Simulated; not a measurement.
# NaVS2: the cost of one run

Program: an electronic-structure code. Level of theory: DFT LDA+U (U = 7 eV, J = 0.5 eV on V d), plane waves, PAW. These are calculated values, not measurements.

9 further runs of the same task are left out: 9 that didn't finish.

### 1 Starting point

The structure is trigonal, space group R3m (No. 160). The conventional cell has a = 3.346 Å, b = 3.346 Å, c = 21.020 Å, α = 90.00°, β = 90.00°, γ = 120.00°. Na (site symmetry 3m) is surrounded by 6 S at 2.80 to 3.07 Å. V (site symmetry 3m) is surrounded by 6 S at 2.27 to 2.39 Å. S (site symmetry 3m) is surrounded by 3 V at 2.27 Å and 3 Na at 3.07 Å. S (site symmetry 3m) has 3 V at 2.39 Å and 3 Na at 2.80 Å as nearest neighbours.

Coordinates:

```cif
data_structure
_symmetry_space_group_name_H-M 'P 1'
_symmetry_Int_Tables_number 1
_cell_length_a 7.2681
_cell_length_b 7.2681
_cell_length_c 14.5362
_cell_angle_alpha 26.616
_cell_angle_beta 26.616
_cell_angle_gamma 26.616
_cell_volume 135.87
loop_
_atom_site_label
_atom_site_type_symbol
_atom_site_fract_x
_atom_site_fract_y
_atom_site_fract_z
_atom_site_occupancy
Na1 Na 0.83000 0.83000 0.41500 1
V1 V 0.00000 0.00000 0.00000 1
S1 S 0.61000 0.61000 0.30500 1
S2 S 0.40000 0.40000 0.20000 1
Na2 Na 0.83000 0.83000 0.91500 1
V2 V 0.00000 0.00000 0.50000 1
S3 S 0.61000 0.61000 0.80500 1
S4 S 0.40000 0.40000 0.70000 1
```

An earlier series on this cell reached its lowest free state from «ferromagnetic start, free, symmetry kept, no search», perhaps among other starts.

### 2 Total moment locked, 4.40 μB per cell

input.yaml reads:

```yaml
crystal:
  lattice:
    - [1.67299999, 0.965907, 7.00667088]
    - [-1.67299999, 0.965907, 7.00667088]
    - [0.0, -3.86362798, 14.01334176]
  atoms:
    - { symbol: Na, position: [0.83, 0.83, 0.415] }
    - { symbol: V, position: [0.0, 0.0, 0.0], spin: 2.2 }
    - { symbol: S, position: [0.61, 0.61, 0.305] }
    - { symbol: S, position: [0.4, 0.4, 0.2] }
    - { symbol: Na, position: [0.83, 0.83, 0.915] }
    - { symbol: V, position: [0.0, 0.0, 0.5], spin: 2.2 }
    - { symbol: S, position: [0.61, 0.61, 0.805] }
    - { symbol: S, position: [0.4, 0.4, 0.7] }
basis:
  ecutwfc: 420
  ecutrho_ratio: 4
kpoints:
  mp_grid: { grid: [7, 7, 4] }
hamiltonian:
  xc: lda
  hubbard:
    sites:
      - { site: 1, l: d, u: 7.0, j: 0.5, starting_ns: [{ spin: up, occupation_matrix: s1up }, { spin: down, occupation_matrix: s1down }] }
      - { site: 5, l: d, u: 7.0, j: 0.5, starting_ns: [{ spin: up, occupation_matrix: s5up }, { spin: down, occupation_matrix: s5down }] }
    occupation_matrices:
      s1up:
        matrix:
          - [0.96129, 0.0, -0.08146, -0.03957, 0.0]
          - [0.0, 0.02, 0.0, 0.0, 0.0]
          - [-0.08146, 0.0, 0.2084, -0.36993, 0.0]
          - [-0.03957, 0.0, -0.36993, 0.79031, 0.0]
          - [0.0, 0.0, 0.0, 0.0, 0.02]
      s1down:
        matrix:
          - [0.02, 0.0, 0.0, 0.0, 0.0]
          - [0.0, 0.02, 0.0, 0.0, 0.0]
          - [0.0, 0.0, 0.02, 0.0, 0.0]
          - [0.0, 0.0, 0.0, 0.02, 0.0]
          - [0.0, 0.0, 0.0, 0.0, 0.02]
      s5up:
        matrix:
          - [0.96129, 0.0, -0.08146, -0.03957, 0.0]
          - [0.0, 0.02, 0.0, 0.0, 0.0]
          - [-0.08146, 0.0, 0.2084, -0.36993, 0.0]
          - [-0.03957, 0.0, -0.36993, 0.79031, 0.0]
          - [0.0, 0.0, 0.0, 0.0, 0.02]
      s5down:
        matrix:
          - [0.02, 0.0, 0.0, 0.0, 0.0]
          - [0.0, 0.02, 0.0, 0.0, 0.0]
          - [0.0, 0.0, 0.02, 0.0, 0.0]
          - [0.0, 0.0, 0.0, 0.02, 0.0]
          - [0.0, 0.0, 0.0, 0.0, 0.02]
    ns_hold: { iters: 8 }
scf:
  occupations: { method: gaussian, width: 0.05 }
  lower_state_search: "off"
  max_iter: 150
output:
  forces: true
  stress: true
  eigenvalues: true
  populations: true
  hubbard: { sites: [{ site: 1, l: d }, { site: 5, l: d }] }
magnetization:
  spin_polarized: true
  initial_magnetization: 4.4
  spin_locking: { lock_magnetization: hard }
```

The typed matrices are held for 8 cycles. The lock stays on to the end, so the result is a constrained state.

On the command line:

```console
> dft run input.yaml --threads 4 --pin off --max-ram 6144MiB --backend cpu --events-out ev --progress --plain --runs-dir out
```

Q: Estimate wall time and peak memory on 4 threads of Arm Neoverse V1, shared host.

About 58 s, with a peak of 0.88 GiB.
